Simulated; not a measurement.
# TiZn: a trial structure relaxed, part 2 of 2

Aim: relax TiZn from this start, CuPt (L1_1) type (R-3m, No. 166), and see where it ends.

DFT PBE, scalar-relativistic, plane waves, PAW. The steps go on from the part before.

### 4 The relaxation

Contents of input.yaml:

```yaml
crystal:
  lattice:
    - [1.4168390629, 0.8180124144, 4.647399149]
    - [-1.4168390629, 0.8180124144, 4.647399149]
    - [0.0, -1.6360248287, 4.647399149]
  atoms:
    - { symbol: Ti, position: [0.0, 0.0, 0.0] }
    - { symbol: Zn, position: [0.5, 0.5, 0.5] }
basis:
  ecutwfc: 420
kpoints:
  mp_grid: { grid: [24, 24, 24] }
hamiltonian:
  xc: pbe
scf:
  occupations: { method: gaussian, width: 0.1 }
output:
  forces: true
  stress: true
  eigenvalues: true
relax:
  adjacent_minimum: "off"
  f_tol: 0.01
  max_steps: 80
  cell: { stress_tol: 0.05 }
```

The run is started by

```sh
$ dft run input.yaml --threads 1 --pin off --max-ram 2560MiB --backend cpu --events-out ev --progress --plain --runs-dir out
```

Log:

```text
Warning: RAYON_NUM_THREADS=1 ignored (pool sized by the plan → 1); use --threads N
basis.fft_grid_basis auto: the FFT boxes are laid along the combinations [[1, 0, -1], [0, 1, -1], [0, 0, 1]] of the cell's own vectors, 2.834, 2.834 and 4.927 Å long. The dense box has 20×20×36 points. Along the cell's own vectors, as sized, it would have 36×36×36, 3.24 times as many. Of the 12 symmetry operations that the crystal satisfies within crystal.symmetry.tolerance (time reversal apart; of a slab, those that keep its plane) the dense box along the cell's own vectors carries 12, and the one as laid loses 8 of those. basis.fft_grid_basis: typed keeps the cell's own vectors: state it where this run's energies or levels are differenced outside the engine with another run's, or held beside a run that keeps those vectors.
Engine: dft, aarch64-unknown-linux-gnu
Pseudopotentials: kind: paw
Pseudopotential: Ti, paw, valence charge 12, recommended cutoff 420 eV (normal), Ti.paw
Pseudopotential: Zn, paw, valence charge 12, recommended cutoff 420 eV (normal), Zn.paw
Functional definition: PBE
  parameter kappa = 0.804
  parameter beta = 0.06672455060314922
  exchange = pbe_x(kappa = kappa, mu = beta*pi^2/3)
  correlation = pbe_c(beta = beta)
Crystal: 2 atoms, lattice volume = 32.318 Å³
Basis set: ecut = 420 eV, 663 PW (Γ), FFT grids on a1−a3, a2−a3, a3, exchange–correlation on 40×40×72 points (8 copies of the dense FFT grid, shifted against one another)
Bands: 16, of which v1, the nominal top of the filled ones, is band 12 counted from 1 (11 counted from 0)
Symmetry: 12 space group operations
Space group: R-3m (ITA 166), of the structure as read, at distance tolerance 3.2e-5 Å
k-points: 1313 of 13824
Non-local potential: Ti, projectors of the file, l = 0: 3, l = 1: 2, l = 2: 3, l = 3: 1
Non-local potential: Zn, projectors of the file, l = 0: 2, l = 1: 2, l = 2: 3, l = 3: 1
PAW form: soft (Blöchl's): semilocal exchange-correlation on the pseudo side does not see the compensation charge
PAW one-centre angular grid: Ti, 590 points (default); XC on 64 Gauss nodes
PAW one-centre angular grid: Zn, 590 points (default); XC on 64 Gauss nodes
Initial density: superposition of atomic densities (neutral atoms: chi_scale 0, normalization atom), corrected by the library's trained network
Initial wavefunctions: pseudopotential atomic-orbital guess
Functional: x = pbe(κ = 0.804, μ = 0.2195149727645171), c = pbe(β = 0.06672455060314922)
SCF iter   1: F=—  HF=-5818.786590 eV  |F-HF|=—  |Δ(HF+E_count)|=         —  Δρ=4.06e-3  dr2=2.79e-3  ethr=1.77e-3  ⟨swp⟩=4.8  Hψ=98031  notcnv=0
preconditioner: auto → none  [metal: Δε(μ)=0.002 eV  Ē_g=7.286 eV  σ=0.100 eV  W_gap=0.01  n_scr=2 (ndim 8)  ℏωp=26.1 eV  f_vac=0.000  D(μ)=1.71/eV (n_scr^D=16)  sad-step TF]
SCF iter   2: F=—  HF=-5818.785673 eV  |F-HF|=—  |Δ(HF+E_count)|=   9.17e-4  Δρ=1.86e-3  dr2=7.61e-4  ethr=1.16e-5  ⟨swp⟩=2.1  Hψ=38516  notcnv=0
SCF iter   3: F=—  HF=-5818.785696 eV  |F-HF|=—  |Δ(HF+E_count)|=   2.25e-5  Δρ=1.02e-3  dr2=1.91e-4  ethr=3.17e-6  ⟨swp⟩=2.0  Hψ=31779  notcnv=0
SCF iter   4: F=—  HF=-5818.785635 eV  |F-HF|=—  |Δ(HF+E_count)|=   6.05e-5  Δρ=1.85e-4  dr2=1.07e-5  ethr=7.95e-7  ⟨swp⟩=2.0  Hψ=28207  notcnv=0
SCF iter   5: F=—  HF=-5818.785640 eV  |F-HF|=—  |Δ(HF+E_count)|=   4.18e-6  Δρ=6.25e-5  dr2=2.38e-6  ethr=4.46e-8  ⟨swp⟩=2.0  Hψ=26158  notcnv=0
SCF iter   6: F=—  HF=-5818.785639 eV  |F-HF|=—  |Δ(HF+E_count)|=   1.63e-7  Δρ=2.85e-5  dr2=1.27e-7  ethr=9.91e-9  ⟨swp⟩=2.1  Hψ=25705  notcnv=0
SCF iter   7: F=-5818.785639 eV  HF=-5818.785639 eV  |F-HF|=1.64e-8  |Δ(HF+E_count)|=   3.35e-9  Δρ=7.72e-6  dr2=1.21e-8  ethr=4.17e-10  ⟨swp⟩=4.0  Hψ=68057  notcnv=0
SCF 1 converged in 7 iterations: F = -5818.785639 eV  dr2 = 1.21e-8
relax step   1: F+E_penalty+E_count = -5818.78563934 eV  Δ(F+E_penalty+E_count) = +0.000e0 eV  max|allowed force component| = 1.262e-29 eV/Å  Δτ_max = 0.0000 Å  P = -0.339 GPa  Ω = 32.318 Å³  (7 SCF iters, dr2 threshold 1.00e-7 eV, accepted)
Crystal: 2 atoms, lattice volume = 32.168 Å³
Basis set: ecut = 420 eV, 645 PW (Γ), FFT grids on a1−a3, a2−a3, a3, exchange–correlation on 40×40×72 points (8 copies of the dense FFT grid, shifted against one another)
Initial density: handed on by an earlier stage of this run
Initial wavefunctions: those handed on with the density
iter 1 solved again at ethr=4.62e-6 eV; its pass at ethr=3.10e-3 eV (dr2=1.11e-3 eV) is discarded
SCF iter   1: F=—  HF=-5818.788328 eV  |F-HF|=—  |Δ(HF+E_count)|=         —  Δρ=1.29e-3  dr2=1.18e-3  ethr=4.62e-6  ⟨swp⟩=1.9  Hψ=119980  notcnv=0
preconditioner: auto → none  [metal: Δε(μ)=0.006 eV  Ē_g=7.268 eV  σ=0.100 eV  W_gap=0.03  n_scr=2 (ndim 8)  ℏωp=26.2 eV  f_vac=0.000  D(μ)=1.66/eV (n_scr^D=16)]
SCF iter   2: F=—  HF=-5818.788149 eV  |F-HF|=—  |Δ(HF+E_count)|=   1.79e-4  Δρ=4.89e-4  dr2=4.98e-5  ethr=4.62e-6  ⟨swp⟩=2.0  Hψ=25026  notcnv=0
SCF iter   3: F=—  HF=-5818.788146 eV  |F-HF|=—  |Δ(HF+E_count)|=   2.90e-6  Δρ=2.21e-4  dr2=1.20e-5  ethr=2.08e-7  ⟨swp⟩=2.0  Hψ=31477  notcnv=0
SCF iter   4: F=—  HF=-5818.788146 eV  |F-HF|=—  |Δ(HF+E_count)|=   9.78e-8  Δρ=8.46e-5  dr2=1.05e-6  ethr=4.99e-8  ⟨swp⟩=2.0  Hψ=30477  notcnv=0
iter 5 did not close the SCF: its close was put off for the readings that it lacked (scf_convergence_deferred on its scf_iter line)
SCF iter   5: F=-5818.788146 eV  HF=-5818.788146 eV  |F-HF|=8.72e-9  |Δ(HF+E_count)|=   1.24e-7  Δρ=1.88e-5  dr2=5.76e-8  ethr=4.37e-9  ⟨swp⟩=2.0  Hψ=28070  notcnv=0
SCF iter   6: F=-5818.788146 eV  HF=-5818.788146 eV  |F-HF|=2.08e-10  |Δ(HF+E_count)|=   2.72e-8  Δρ=2.29e-6  dr2=1.11e-9  ethr=2.40e-10  ⟨swp⟩=2.3  Hψ=65170  notcnv=0
SCF 2 converged in 6 iterations: F = -5818.788146 eV  dr2 = 1.11e-9
relax step   2: F+E_penalty+E_count = -5818.78814569 eV  Δ(F+E_penalty+E_count) = -2.506e-3 eV  max|allowed force component| = 2.524e-29 eV/Å  Δτ_max = 0.0000 Å  P = -0.110 GPa  Ω = 32.168 Å³  energy of the carried Pulay correction = +6.333e-5 eV  (6 SCF iters, dr2 threshold 2.00e-7 eV, accepted)
Crystal: 2 atoms, lattice volume = 32.103 Å³
Basis set: ecut = 420 eV, 639 PW (Γ), FFT grids on a1−a3, a2−a3, a3, exchange–correlation on 40×40×72 points (8 copies of the dense FFT grid, shifted against one another)
iter 1 solved again at ethr=2.41e-6 eV; its pass at ethr=3.10e-3 eV (dr2=5.78e-4 eV) is discarded
SCF iter   1: F=—  HF=-5818.788910 eV  |F-HF|=—  |Δ(HF+E_count)|=         —  Δρ=1.07e-3  dr2=6.23e-4  ethr=2.41e-6  ⟨swp⟩=2.0  Hψ=122999  notcnv=0
preconditioner: auto → none  [metal: Δε(μ)=0.002 eV  Ē_g=7.308 eV  σ=0.100 eV  W_gap=0.01  n_scr=2 (ndim 8)  ℏωp=26.2 eV  f_vac=0.000  D(μ)=1.59/eV (n_scr^D=16)]
SCF iter   2: F=—  HF=-5818.788822 eV  |F-HF|=—  |Δ(HF+E_count)|=   8.73e-5  Δρ=4.16e-4  dr2=3.58e-5  ethr=2.41e-6  ⟨swp⟩=2.0  Hψ=23922  notcnv=0
SCF iter   3: F=—  HF=-5818.788825 eV  |F-HF|=—  |Δ(HF+E_count)|=   2.97e-6  Δρ=1.47e-4  dr2=6.34e-6  ethr=1.49e-7  ⟨swp⟩=2.2  Hψ=27914  notcnv=0
SCF iter   4: F=—  HF=-5818.788826 eV  |F-HF|=—  |Δ(HF+E_count)|=   7.94e-8  Δρ=5.00e-5  dr2=4.60e-7  ethr=2.64e-8  ⟨swp⟩=2.0  Hψ=30905  notcnv=0
iter 5 did not close the SCF: its close was put off for the readings that it lacked (scf_convergence_deferred on its scf_iter line)
SCF iter   5: F=-5818.788825 eV  HF=-5818.788825 eV  |F-HF|=1.83e-8  |Δ(HF+E_count)|=   7.32e-8  Δρ=1.33e-5  dr2=2.89e-8  ethr=1.92e-9  ⟨swp⟩=2.0  Hψ=28940  notcnv=0
SCF iter   6: F=-5818.788825 eV  HF=-5818.788825 eV  |F-HF|=1.20e-10  |Δ(HF+E_count)|=  6.08e-10  Δρ=2.63e-6  dr2=1.18e-9  ethr=1.20e-10  ⟨swp⟩=2.7  Hψ=72658  notcnv=0
SCF 3 converged in 6 iterations: F = -5818.788825 eV  dr2 = 1.18e-9
relax step   3: F+E_penalty+E_count = -5818.78882543 eV  Δ(F+E_penalty+E_count) = -6.797e-4 eV  max|allowed force component| = 2.925e-29 eV/Å  Δτ_max = 0.0000 Å  P = -0.113 GPa  Ω = 32.103 Å³  energy of the carried Pulay correction = +9.580e-5 eV  (6 SCF iters, dr2 threshold 2.00e-7 eV, accepted)
Crystal: 2 atoms, lattice volume = 32.024 Å³
iter 1 solved again at ethr=4.09e-7 eV; its pass at ethr=3.10e-3 eV (dr2=9.82e-5 eV) is discarded
SCF iter   1: F=—  HF=-5818.788876 eV  |F-HF|=—  |Δ(HF+E_count)|=         —  Δρ=4.29e-4  dr2=9.19e-5  ethr=4.09e-7  ⟨swp⟩=2.0  Hψ=117660  notcnv=0
preconditioner: auto → none  [metal: Δε(μ)=0.001 eV  Ē_g=7.321 eV  σ=0.100 eV  W_gap=0.01  n_scr=2 (ndim 8)  ℏωp=26.2 eV  f_vac=0.000  D(μ)=1.60/eV (n_scr^D=16)]
SCF iter   2: F=—  HF=-5818.788863 eV  |F-HF|=—  |Δ(HF+E_count)|=   1.35e-5  Δρ=1.05e-4  dr2=3.72e-6  ethr=3.83e-7  ⟨swp⟩=2.0  Hψ=31312  notcnv=0
SCF iter   3: F=—  HF=-5818.788861 eV  |F-HF|=—  |Δ(HF+E_count)|=   2.32e-6  Δρ=5.36e-5  dr2=6.08e-7  ethr=1.55e-8  ⟨swp⟩=2.0  Hψ=31294  notcnv=0
iter 4 did not close the SCF: its close was put off for the readings that it lacked (scf_convergence_deferred on its scf_iter line)
SCF iter   4: F=-5818.788860 eV  HF=-5818.788861 eV  |F-HF|=3.90e-8  |Δ(HF+E_count)|=   1.64e-7  Δρ=1.18e-5  dr2=3.49e-8  ethr=2.53e-9  ⟨swp⟩=2.0  Hψ=27079  notcnv=0
iter 5 did not close the SCF: its close was put off for the readings that it lacked (scf_convergence_deferred on its scf_iter line)
SCF iter   5: F=-5818.788861 eV  HF=-5818.788861 eV  |F-HF|=9.56e-10  |Δ(HF+E_count)|=   1.42e-8  Δρ=3.47e-6  dr2=1.98e-9  ethr=1.45e-10  ⟨swp⟩=2.0  Hψ=30671  notcnv=0
SCF iter   6: F=-5818.788861 eV  HF=-5818.788861 eV  |F-HF|=5.64e-11  |Δ(HF+E_count)|=   1.32e-9  Δρ=7.74e-7  dr2=9.71e-11  ethr=8.24e-12  ⟨swp⟩=1.9  Hψ=61066  notcnv=0
SCF 4 converged in 6 iterations: F = -5818.788861 eV  dr2 = 9.71e-11
relax step   4: F+E_penalty+E_count = -5818.78886052 eV  Δ(F+E_penalty+E_count) = -3.508e-5 eV  max|allowed force component| = 1.893e-28 eV/Å  Δτ_max = 0.0000 Å  P = +0.145 GPa  Ω = 32.024 Å³  energy of the carried Pulay correction = +1.236e-4 eV  (6 SCF iters, dr2 threshold 1.29e-7 eV, accepted)
Crystal: 2 atoms, lattice volume = 32.072 Å³
iter 1 solved again at ethr=1.87e-7 eV; its pass at ethr=3.10e-3 eV (dr2=4.50e-5 eV) is discarded
SCF iter   1: F=—  HF=-5818.788869 eV  |F-HF|=—  |Δ(HF+E_count)|=         —  Δρ=2.52e-4  dr2=4.27e-5  ethr=1.87e-7  ⟨swp⟩=2.1  Hψ=105169  notcnv=0
preconditioner: auto → none  [metal: Δε(μ)=0.002 eV  Ē_g=7.331 eV  σ=0.100 eV  W_gap=0.01  n_scr=2 (ndim 8)  ℏωp=26.2 eV  f_vac=0.000  D(μ)=1.61/eV (n_scr^D=16)]
SCF iter   2: F=—  HF=-5818.788866 eV  |F-HF|=—  |Δ(HF+E_count)|=   3.43e-6  Δρ=6.09e-5  dr2=1.25e-6  ethr=1.78e-7  ⟨swp⟩=2.0  Hψ=31174  notcnv=0
SCF iter   3: F=—  HF=-5818.788865 eV  |F-HF|=—  |Δ(HF+E_count)|=   7.41e-7  Δρ=2.59e-5  dr2=1.82e-7  ethr=5.21e-9  ⟨swp⟩=2.0  Hψ=31478  notcnv=0
iter 4 did not close the SCF: its close was put off for the readings that it lacked (scf_convergence_deferred on its scf_iter line)
SCF iter   4: F=-5818.788865 eV  HF=-5818.788865 eV  |F-HF|=8.34e-9  |Δ(HF+E_count)|=   4.23e-8  Δρ=4.06e-6  dr2=5.03e-9  ethr=7.59e-10  ⟨swp⟩=2.1  Hψ=29246  notcnv=0
iter 5 did not close the SCF: its close was put off for the readings that it lacked (scf_convergence_deferred on its scf_iter line)
SCF iter   5: F=-5818.788865 eV  HF=-5818.788865 eV  |F-HF|=6.24e-10  |Δ(HF+E_count)|=   2.46e-9  Δρ=1.29e-6  dr2=2.37e-10  ethr=2.10e-11  ⟨swp⟩=2.0  Hψ=31547  notcnv=0
SCF iter   6: F=-5818.788865 eV  HF=-5818.788865 eV  |F-HF|=2.64e-11  |Δ(HF+E_count)|=  7.56e-10  Δρ=3.64e-7  dr2=2.60e-11  ethr=1.00e-12  ⟨swp⟩=1.0  Hψ=63109  notcnv=0
SCF 5 converged in 6 iterations: F = -5818.788865 eV  dr2 = 2.60e-11
relax step   5: F+E_penalty+E_count = -5818.78886504 eV  Δ(F+E_penalty+E_count) = -4.525e-6 eV  max|allowed force component| = 4.418e-29 eV/Å  Δτ_max = 0.0000 Å  P = +0.002 GPa  Ω = 32.072 Å³  energy of the carried Pulay correction = +1.060e-4 eV  (6 SCF iters, dr2 threshold 7.22e-8 eV, accepted)
Initial wavefunctions: pseudopotential atomic-orbital guess (no wavefunctions were taken with the density)
iter 1 solved again at ethr=8.87e-8 eV; its pass at ethr=3.10e-3 eV (dr2=2.13e-5 eV) is discarded
SCF iter   1: F=—  HF=-5818.788757 eV  |F-HF|=—  |Δ(HF+E_count)|=         —  Δρ=6.15e-5  dr2=4.94e-8  ethr=8.87e-8  ⟨swp⟩=2.7  Hψ=147755  notcnv=0
preconditioner: auto → none  [metal: Δε(μ)=0.002 eV  Ē_g=7.324 eV  σ=0.100 eV  W_gap=0.01  n_scr=2 (ndim 8)  ℏωp=26.2 eV  f_vac=0.000  D(μ)=1.60/eV (n_scr^D=16)]
SCF iter   2: F=—  HF=-5818.788764 eV  |F-HF|=—  |Δ(HF+E_count)|=   6.73e-6  Δρ=3.23e-5  dr2=2.75e-8  ethr=2.06e-10  ⟨swp⟩=2.0  Hψ=30979  notcnv=0
SCF iter   3: F=—  HF=-5818.788765 eV  |F-HF|=—  |Δ(HF+E_count)|=   8.18e-7  Δρ=8.28e-6  dr2=8.31e-9  ethr=1.15e-10  ⟨swp⟩=2.0  Hψ=29681  notcnv=0
SCF iter   4: F=—  HF=-5818.788765 eV  |F-HF|=—  |Δ(HF+E_count)|=   2.06e-8  Δρ=1.51e-6  dr2=8.47e-11  ethr=3.46e-11  ⟨swp⟩=2.0  Hψ=29270  notcnv=0
iter 5 did not close the SCF: its close was put off for the readings that it lacked (scf_convergence_deferred on its scf_iter line)
SCF iter   5: F=-5818.788765 eV  HF=-5818.788765 eV  |F-HF|=1.49e-10  |Δ(HF+E_count)|=   1.68e-9  Δρ=4.46e-7  dr2=9.20e-12  ethr=1.00e-12  ⟨swp⟩=1.2  Hψ=21457  notcnv=0
SCF iter   6: F=-5818.788765 eV  HF=-5818.788765 eV  |F-HF|=0.00e0  |Δ(HF+E_count)|=  1.52e-10  Δρ=6.04e-8  dr2=4.36e-13  ethr=1.00e-12  ⟨swp⟩=4.0  Hψ=85135  notcnv=0
SCF 6 converged in 6 iterations: F = -5818.788765 eV  dr2 = 4.36e-13
relax step   6: F+E_penalty+E_count = -5818.78876487 eV  Δ(F+E_penalty+E_count) = +1.002e-4 eV  max|allowed force component| = 2.104e-29 eV/Å  Δτ_max = 0.0000 Å  P = +0.001 GPa  Ω = 32.072 Å³  stress off target by 1.73e-3 GPa  SCF on the basis re-selected at this cell (its energy is not comparable with the rows above)  (6 SCF iters)
basis re-selected at this cell: Δ(F+E_penalty+E_count) = +1.002e-4 eV, ΔP = -0.001 GPa vs the last step (what re-selecting the basis moved, of the pressure what is left beyond the Pulay correction that the steps carried, after the strain that the cell walked since its last selection, with what the two solves' SCF thresholds leave and, on support functions, any second-order correction that the steps lacked; it is no measure of the basis error at this ecutwfc). This SCF's stress stands 1.73e-3 GPa from its target on what of the cell is left free (relax.cell.stress_tol is 5.00e-2 GPa) and its largest allowed force component is 2.10e-29 eV/Å (relax.f_tol is 1.00e-2 eV/Å): within both
SCF converged after 6 iterations
Free energy (F): -5818.788765 eV
Harris-Foulkes:  -5818.788765 eV  (|F-HF|=0.00e0)
Internal energy: -5818.780743 eV  (E = F + TS)
E sigma→0 (E₀):  -5818.784754 eV
Entropy (-TS):   -0.008021 eV (-4.011 meV/atom)
Fermi energy:    12.217486 eV
--- Per-component energies (eV) ---
  E_band       = -100.248400
  E_kinetic    = 404.059235
  E_local      = -2331.560294  (includes V_loc(G=0)·N_el)
  E_nonlocal   = 617.575875
  E_hartree    = 972.633045
  E_xc         = -235.679277
  E_vxc        = -175.192415  (∫ρ·V_xc dr)
  E_paw        = -2871.112573  (= ΣΔE_a)
  E_vpaw       = -560.396669  (= ΣTr[D̂ρ^β])
  E_aug_tail   = -0.000215  (compensation charges beyond the density's cutoff)
  E_ewald      = -2374.696539
  E_smearing   = -0.008021  (= −TS)
  E_closure    = 0.000000  (closes the sum)
  Σ components = -5818.788765   (vs F -5818.788765, Δ=0.00e0)
--- Forces (eV/Å), atoms counted from 1 ---
  atom   1  Ti    -0.00000000    -0.00000000     0.00000000
  atom   2  Zn    -0.00000000    -0.00000000    -0.00000000
  max |Σ_I F_I| component: 2.52e-29 eV/Å
--- Stress (GPa, compression-positive) ---
        0.001094      -0.000000      -0.000000
       -0.000000       0.001094       0.000000
       -0.000000       0.000000       0.001731
  P = ⅓ Tr σ = 0.0013 GPa (0.013 kbar)
--- Band table (eV; the first three rows and the last of 1313) ---
  k-point 0: bands = ["-44.4087", "-20.7984", "-20.2213", "-20.2213", "3.6858", "4.9685", "5.1794", "5.1794", "5.5321", "5.5321", "10.1356", "11.0293", "13.4605", "13.4605", "15.0696", "15.0696"]
  k-point 1: bands = ["-44.4066", "-20.7965", "-20.2337", "-20.2241", "3.7343", "4.9778", "5.1745", "5.1886", "5.5207", "5.5306", "10.1718", "11.0412", "13.4197", "13.4989", "15.0556", "15.0912"]
  k-point 2: bands = ["-44.4005", "-20.7909", "-20.2701", "-20.2322", "3.8779", "5.0050", "5.1612", "5.2156", "5.4881", "5.5264", "10.2744", "11.0781", "13.3043", "13.6127", "15.0145", "15.1541"]
  k-point 1312: bands = ["-44.4086", "-20.8026", "-20.2214", "-20.2214", "4.2712", "5.1853", "5.1853", "5.5399", "5.5448", "5.5448", "7.2077", "11.6646", "13.4209", "13.4209", "15.0247", "15.0247"]
--- Relaxed structure (5 steps of the walk, 5 accepted, 1 SCFs on fresh bases) ---
  F+E_penalty+E_count = -5818.78876487 eV   max|allowed force component| = 2.104e-29 eV/Å   (the final SCF, on the basis selected at the relaxed cell)
  cell:  # Å, volume = 32.0720 Å³
    - [1.402298015885395, 0.8096171369723952, 4.708191405976251]
    - [-1.402298015885395, 0.8096171369723952, 4.708191405976251]
    - [-4.3900796685259827e-35, -1.6192342738941372, 4.708191405984962]
  atoms:
    - { symbol: Ti, position: [2.6211398801669624e-35, 2.904330410119385e-35, 2.7627351452276064e-35] }
    - { symbol: Zn, position: [0.5000000000000001, 0.5000000000000001, 0.5] }
```

Run time: 3.6 min. Hardware: 1 thread of Arm Neoverse V2, shared host; peak memory 0.91 GiB.

Relaxation path:

| step | energy from step 1 (eV/cell) | largest force component (eV/Å) | pressure (GPa) | volume (Å³) |
| --- | --- | --- | --- | --- |
| 1 | 0.0000 | 0.0000 | -0.34 | 32.32 |
| 2 | -0.0025 | 0.0000 | -0.11 | 32.17 |
| 3 | -0.0032 | 0.0000 | -0.11 | 32.10 |
| 4 | -0.0032 | 0.0000 | 0.15 | 32.02 |
| 5 | -0.0032 | 0.0000 | 0.00 | 32.07 |
| 6 | -0.0031 | 0.0000 | 0.00 | 32.07 |

Step 1 is the start. Step 6 repeats the geometry before it on a plane-wave basis chosen anew for that cell, so its energy need not be comparable with the rows above.

Lengths and angles in the start's conventional setting:

|  | before | after | change |
| --- | --- | --- | --- |
| a (Å) | 2.834 | 2.805 | -1.0 % |
| b (Å) | 2.834 | 2.805 | -1.0 % |
| c (Å) | 13.942 | 14.125 | +1.3 % |
| volume (Å³/atom) | 16.16 | 16.04 | -0.8 % |
| shortest distance (Å) | 2.834 | 2.805 | -1.0 % |
| space group (0.01 Å) | R-3m | R-3m | same |

Forces and stress were held to the start's 12 operations: a distortion of lower symmetry was not tested.

### 5 Changed: xc lda

Contents of input.yaml:

```yaml
crystal:
  lattice:
    - [1.4022980159, 0.809617137, 4.708191406]
    - [-1.4022980159, 0.809617137, 4.708191406]
    - [0.0, -1.6192342739, 4.708191406]
  atoms:
    - { symbol: Ti, position: [0.0, 0.0, 0.0] }
    - { symbol: Zn, position: [0.5, 0.5, 0.5] }
basis:
  ecutwfc: 420
kpoints:
  mp_grid: { grid: [24, 24, 24] }
hamiltonian:
  xc: lda
scf:
  occupations: { method: gaussian, width: 0.1 }
output:
  forces: true
  eigenvalues: true
  stress: true
```

The run is started by

```sh
$ dft run input.yaml --threads 1 --pin off --max-ram 2560MiB --backend cpu --events-out ev --progress --plain --runs-dir out
```

Log, shortened:

```text
Warning: RAYON_NUM_THREADS=1 ignored (pool sized by the plan → 1); use --threads N
[...]
Pseudopotentials: kind: paw
Pseudopotential: Ti, paw, valence charge 12, recommended cutoff 420 eV (normal), Ti.paw
Pseudopotential: Zn, paw, valence charge 12, recommended cutoff 420 eV (normal), Zn.paw
Functional definition: SPW92
[...]
Crystal: 2 atoms, lattice volume = 32.072 Å³
Basis set: ecut = 420 eV, 639 PW (Γ), FFT grids on a1−a3, a2−a3, a3
Bands: 16, of which v1, the nominal top of the filled ones, is band 12 counted from 1 (11 counted from 0)
Symmetry: 12 space group operations
Space group: R-3m (ITA 166), of the structure as read, at distance tolerance 3.2e-5 Å
k-points: 1313 of 13824
[...]
SCF iter   1: F=—  HF=-5696.610277 eV  |F-HF|=—  |Δ(HF+E_count)|=         —  Δρ=6.55e-3  dr2=1.10e-2  ethr=1.77e-3  ⟨swp⟩=4.9  Hψ=100442  notcnv=0
[...]
SCF iter   6: F=-5696.607856 eV  HF=-5696.607856 eV  |F-HF|=5.75e-8  |Δ(HF+E_count)|=   2.03e-6  Δρ=2.54e-5  dr2=9.41e-8  ethr=4.17e-10  ⟨swp⟩=3.5  Hψ=86079  notcnv=0
[...]
SCF converged after 6 iterations
Free energy (F): -5696.607856 eV
[...]
E sigma→0 (E₀):  -5696.603752 eV
Entropy (-TS):   -0.008209 eV (-4.104 meV/atom)
Fermi energy:    11.850272 eV
[...]
--- Forces (eV/Å), atoms counted from 1 ---
  atom   1  Ti    -0.00000000     0.00000000     0.00000000
  atom   2  Zn     0.00000000     0.00000000    -0.00000000
[...]
--- Stress (GPa, compression-positive) ---
       -9.055429       0.000000       0.000000
        0.000000      -9.055429       0.000000
        0.000000       0.000000      -8.433021
  P = ⅓ Tr σ = -8.8480 GPa (-88.480 kbar)
--- Band table (eV; the first three rows and the last of 1313) ---
  k-point 0: bands = ["-44.2066", "-20.8898", "-20.3130", "-20.3130", "3.3230", "4.5503", "4.7492", "4.7492", "5.1000", "5.1000", "9.7735", "10.7410", "13.0687", "13.0687", "14.6699", "14.6699"]
[...]
```

It took 31 s on 1 thread of Arm Neoverse V2, shared host; peak memory 0.82 GiB.

```csv
run,ending,energy change,pressure (GPa),gap (eV),force (eV/Å),cycles,time
step 4,converged,-,0.0,0.00,0.00,-,3.6 min
variant,converged,not comparable,-8.8,0.00,0.00,6,31 s
```

After a change of functional the difference of the totals has no physical meaning; the pressure goes from 0.0 to -8.8 GPa. At this fixed cell a lower pressure means that this functional prefers a smaller volume than the reference.

### 6 Results

This closing draws on all 2 parts. Changes of volume or cell count from the first structure of part 1.

Formation energies count from the elements, computed with the same settings in runs not shown here.

```
                          quantity                                                                        value
               cell (conventional)  a = 2.805 Å, b = 2.805 Å, c = 14.125 Å, α = 90.00°, β = 90.00°, γ = 120.00°
                       space group                                                               R-3m (No. 166)
                            volume                                                                16.04 Å³/atom
                   gap on the mesh                                                                 none (metal)
formation energy from the elements                                                               -0.044 eV/atom
```

In words: The space group stayed R-3m, and from the first guess the volume went from 15.02 to 16.04 Å³/atom. With -0.04 eV/atom it lies under the elements, which doesn't yet make it stable against other compounds of them.
